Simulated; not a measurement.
The system is SiTe.

```
Si Te
1.0
     3.71434    0.00000    0.00000
    -1.85717    3.21671    0.00000
     0.00000    0.00000    4.97637
Si Te
1 1
Direct
  0.00000 0.00000 0.50000
  0.00000 0.00000 0.00000
```

The cell was built by a generator and needn't be a form met in nature.

```yaml
Program: an electronic-structure code
Task: relaxation of cell and atoms
Functional: RPBE
Dispersion: D3(BJ)
Potentials_or_basis: built-in PAW
Cutoff: "420 eV (not typed: the program's choice for these potentials)"
k_mesh: 8 × 8 × 6
Occupations: fermi-dirac, width 0.05 eV
Spin: no spin polarisation
```

At the start: volume 29.73 Å³/atom.

Question: How do energy, volume and symmetry change on relaxing?

Answer: It ends after 10 steps and the volume is 21.50 Å³/atom (-27.7 %); space group P6/mmm (No. 191, to 0.05 Å).

The path:
```
step  energy change (eV)  largest force (eV/Å)  volume (Å³)
   1              0.0000                0.0000        59.46
   2             -0.5417                0.0000        53.69
   3             -1.2280                0.0000        48.61
   4             -2.0214                0.0000        44.17
   5             -2.0816                0.0000        39.88
   6             -2.3868                0.0000        43.43
   7             -2.3927                0.0000        43.14
   8             -2.3937                0.0000        43.00
   9             -2.3938                0.0000        43.00
  10             -2.3929                0.0000        43.00
```

Final structure:
```
CELL_PARAMETERS angstrom
3.05089 0.00000 0.00000
-1.52544 2.64214 0.00000
0.00000 0.00000 5.33474
ATOMIC_POSITIONS crystal
Si 0.00000 0.00000 0.50000
Te 0.00000 0.00000 0.00000
```

Caveat: the volume moved by over 15 %; the plane-wave basis is chosen anew once the cell has moved, so the energies of steps on either side of that aren't comparable; the PAW data sets come from PBE, with cores solved anew for the run's functional, which leaves a small shift of forces and pressure.

Time and hardware: the RPBE+D3(BJ) cell relaxation behind this (2 atoms in its input) needed 39 s of wall time on 2 threads of Intel Xeon at 2.5 GHz (Skylake/Cascade Lake), with a peak memory of 0.38 GiB. Command: `dft run input.yaml --threads 2 --pin off --max-ram 5632MiB --backend cpu --events-out ev --progress --plain --runs-dir out`. The host was shared, and the program was a development build.
